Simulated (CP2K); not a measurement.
# PM3 run of GeH3Cl (chlorogermane)

Aim: the vertical singlet–triplet gap of GeH3Cl (chlorogermane) at PM3, from 2 runs. 

Program for the calculation: CP2K 2026.2.

3 further runs of the same task are left out: 1 that didn't finish, 2 set aside as unsound or not needed.

**1. Starting point**

GeH3Cl has 5 atoms, charge 0, and is taken as a singlet. SMILES: `[Cl][GeH3]`. Geometry: relaxed at PBE0-D4/def2-TZVP.

Bond lengths: Cl1–Ge2 2.156 Å, Ge2–H3 1.531 Å, Ge2–H4 1.532 Å, Ge2–H5 1.532 Å. Angles: Cl1–Ge2–H3 107.1°, Cl1–Ge2–H4 107.1°, Cl1–Ge2–H5 107.1°, H3–Ge2–H4 111.7°, H3–Ge2–H5 111.8°, H4–Ge2–H5 111.7°.

**2. Energy and forces at PM3**

Contents of molecule.pdb:

```
HETATM    1 Cl   MOL A   1      -1.876  -0.025   0.641  1.00  0.00          CL
HETATM    2 Ge   MOL A   1       0.162  -0.014  -0.061  1.00  0.00          GE
HETATM    3 H    MOL A   1       0.160   0.656  -1.438  1.00  0.00           H
HETATM    4 H    MOL A   1       0.619  -1.474  -0.141  1.00  0.00           H
HETATM    5 H    MOL A   1       0.984   0.783   0.957  1.00  0.00           H
END
```

Contents of run.inp:

```
&force_eval
    method Quickstep
    &dft
        charge 0
        multiplicity 1
        &qs
            method PM3
            eps_default 1.0E-10
            &se
                &coulomb
                    cutoff [angstrom] 50
                    rc_range [angstrom] 0
                &end coulomb
                &exchange
                    cutoff [angstrom] 50
                    rc_range [angstrom] 0
                &end exchange
            &end se
        &end qs
        &poisson
            periodic NONE
            poisson_solver ANALYTIC
        &end poisson
        &scf
            scf_guess ATOMIC
            eps_scf 1.0E-06
            max_scf 80
            &diagonalization
                algorithm STANDARD
            &end diagonalization
            &mixing
                method DIRECT_P_MIXING
                alpha 0.4
            &end mixing
        &end scf
        &print
            &moments
                periodic F
                reference COM
                max_moment 1
            &end moments
            &mo ON
                energies T
                occupation_numbers T
                ndigits 6
                &each
                    qs_scf 0
                &end each
                add_last NUMERIC
            &end mo
            &hirshfeld OFF
            &end hirshfeld
        &end print
    &end dft
    &subsys
        &cell
            abc [angstrom] 18.9 18.3 18.4
            periodic NONE
        &end cell
        &topology
            coord_file_name molecule.pdb
            coord_file_format PDB
            conn_file_format OFF
            &center_coordinates
            &end center_coordinates
        &end topology
    &end subsys
    &print
        &forces ON
        &end forces
    &end print
&end force_eval
&global
    project run
    run_type ENERGY_FORCE
    print_level MEDIUM
&end global
```

Launch:

```bash
$ OMP_NUM_THREADS=1 cp2k.psmp -i run.inp > run.out 2>&1
```

The log of the run:

```text
CP2K| version string:                                       CP2K version 2026.2
[...]
 GLOBAL| Method name                                                        CP2K
[...]
 GLOBAL| Run type                                                   ENERGY_FORCE
[...]
                             - Atoms:                                          5
[...]
                             - Spherical basis functions:                     11
[...]
 Number of electrons:                                                         14
[...]
     1 P_Mix/Diag. 0.40E+00    0.0     0.78759536       -14.5827075619 -1.46E+01
[...]
    17 DIIS/Diag.  0.56E-07    0.0     0.00000055       -16.5592856012 -4.93E-12
  *** SCF run converged in    17 steps ***
  Core-core repulsion energy [eV]:                            336.03370560358525
  Core Hamiltonian energy [eV]:                              -664.98569262595424
  Two-electron integral energy [eV]:                         -243.29817972634999
  Electronic energy [eV]:                                    -786.63478248912929
  Total energy [eV]:                                         -450.60107688554405
  Atomic reference energy [eV]:                               450.34679304444376
  Heat of formation [kcal/mol]:                                -5.86392514517030
[...]
 SE_DIPOLE| Moment [Debye]         -2.19967949      -0.01158151       0.75708495
 SE_DIPOLE| Derivative [a.u.]       0.00000000       0.00000000       0.00000000
 ENERGY| Total FORCE_EVAL ( QS ) energy [hartree]            -16.559285601234716
 FORCES| Atomic forces [hartree/bohr]
 FORCES|   Atom     x               y               z               |f|
 FORCES|      1 -7.97341748E-03 -5.47742007E-05  2.74438615E-03   8.43267703E-03
 FORCES|      2  8.37213670E-03  6.21016452E-06 -2.72831654E-03   8.80547685E-03
 FORCES|      3  2.33986114E-03 -3.78213927E-03  7.00494616E-03   8.29751760E-03
 FORCES|      4 -3.18617117E-04  8.42780370E-03 -3.31460049E-04   8.44033518E-03
 FORCES|      5 -2.41996323E-03 -4.59710040E-03 -6.68955573E-03   8.46992975E-03
 FORCES| Sum    -1.66533454E-16  5.55111512E-17  0.00000000E+00
 FORCES| Total atomic force                                       1.75541673E-16
[...]
```

Wall time 1.1 s (1 thread of Intel Xeon Platinum 8488C (Sapphire Rapids), shared host); peak memory 0.18 GiB.

**3. The triplet**

molecule.pdb is that of step 2.

Contents of run.inp:

```
&GLOBAL
 PROJECT run
 RUN_TYPE ENERGY_FORCE
 PRINT_LEVEL MEDIUM
&END GLOBAL
&FORCE_EVAL
 METHOD Quickstep
 &DFT
  MULTIPLICITY 3
  UKS T
  &QS
   METHOD PM3
   EPS_DEFAULT 1.0E-10
   &SE
    &COULOMB
     CUTOFF [angstrom] 50
     RC_RANGE [angstrom] 0
    &END COULOMB
    &EXCHANGE
     CUTOFF [angstrom] 50
     RC_RANGE [angstrom] 0
    &END EXCHANGE
   &END SE
  &END QS
  &POISSON
   PERIODIC NONE
   POISSON_SOLVER ANALYTIC
  &END POISSON
  &SCF
   SCF_GUESS ATOMIC
   EPS_SCF 1.0E-06
   MAX_SCF 40
   &OT
    MINIMIZER CG
    PRECONDITIONER FULL_SINGLE_INVERSE
   &END OT
   &OUTER_SCF
    EPS_SCF 1.0E-06
    MAX_SCF 10
   &END OUTER_SCF
  &END SCF
  &PRINT
   &MOMENTS
    PERIODIC F
    REFERENCE COM
    MAX_MOMENT 1
   &END MOMENTS
   &MO_CUBES
    NLUMO 3
    NHOMO -1
    WRITE_CUBE F
   &END MO_CUBES
   &HIRSHFELD OFF
   &END HIRSHFELD
  &END PRINT
 &END DFT
 &SUBSYS
  &CELL
   ABC 18.9 18.3 18.4
   PERIODIC NONE
  &END CELL
  &TOPOLOGY
   COORD_FILE_NAME molecule.pdb
   COORD_FILE_FORMAT PDB
   CONN_FILE_FORMAT OFF
   &CENTER_COORDINATES
   &END CENTER_COORDINATES
  &END TOPOLOGY
 &END SUBSYS
 &PRINT
  &FORCES ON
  &END FORCES
 &END PRINT
&END FORCE_EVAL
```

Launch:

```bash
$ OMP_NUM_THREADS=1 cp2k.psmp run.inp > run.out
```

The log of the run:

```text
CP2K| version string:                                       CP2K version 2026.2
[...]
 GLOBAL| Method name                                                        CP2K
[...]
 GLOBAL| Run type                                                   ENERGY_FORCE
[...]
                             - Atoms:                                          5
[...]
                             - Spherical basis functions:                     11
[...]
 Number of electrons:                                                          8
[...]
     1 OT CG       0.80E-01    0.0     0.32483604       -15.0711482668 -1.51E+01
[...]
    26 OT CG       0.42E+00    0.0     0.00000069       -16.4205417189 -3.84E-11
  *** SCF run converged in    26 steps ***
  Core-core repulsion energy [eV]:                            336.03370560358525
  Core Hamiltonian energy [eV]:                              -658.32010570744148
  Two-electron integral energy [eV]:                         -249.07852748496555
  Electronic energy [eV]:                                    -782.85936944992420
  Total energy [eV]:                                         -446.82566384633901
  Atomic reference energy [eV]:                               450.34679304444376
  Heat of formation [kcal/mol]:                                81.19917472858612
[...]
 SE_DIPOLE| Moment [Debye]         -1.08704451       0.14743501       0.62494522
 SE_DIPOLE| Derivative [a.u.]       0.00000000       0.00000000       0.00000000
 *** WARNING in qs_scf_post_se.F:140 :: Printing of MO cube files not ***
 *** implemented for Semi-Empirical method.                           ***
 ENERGY| Total FORCE_EVAL ( QS ) energy [hartree]            -16.420541718931407
 FORCES| Atomic forces [hartree/bohr]
 FORCES|   Atom     x               y               z               |f|
 FORCES|      1  1.23913554E-02  4.78685667E-03  3.49740808E-03   1.37365043E-02
 FORCES|      2 -5.55263611E-02 -5.31381740E-02 -6.74011228E-02   1.02224037E-01
 FORCES|      3  7.10878613E-03  4.06817630E-04  1.45927634E-02   1.62372745E-02
 FORCES|      4  4.00576560E-03  1.46725971E-02  6.00005740E-03   1.63502890E-02
 FORCES|      5  3.20204539E-02  3.32719026E-02  4.33108940E-02   6.33100506E-02
 FORCES| Sum    -1.38777878E-16  2.08166817E-17  4.85722573E-17
 FORCES| Total atomic force                                       1.48498814E-16
[...]
```

It took 3.6 s on 1 thread of Intel Xeon Platinum 8488C (Sapphire Rapids), shared host; peak memory 0.18 GiB.

**4. Summary of results**

Level: PM3.

| quantity | value |
| --- | --- |
| singlet: total energy | -16.55929 Eh |
| singlet: dipole moment | 2.33 D |
| singlet: HOMO energy | -10.55 eV |
| singlet: heat of formation | -5.9 kcal/mol |
| singlet: largest force on an atom | 0.453 eV/Å |
| triplet: total energy | -16.42054 Eh |
| triplet: dipole moment | 1.26 D |
| triplet: heat of formation at this unrelaxed shape | 81.2 kcal/mol |
| triplet: largest force on an atom | 5.257 eV/Å |
| vertical energy of the triplet above the singlet | 3.775 eV |

What this shows: At this shape the triplet lies 3.78 eV (364 kJ/mol) above the singlet. The largest force (singlet) is 0.45 eV/Å: the shape isn't a stationary point for this species at this level.
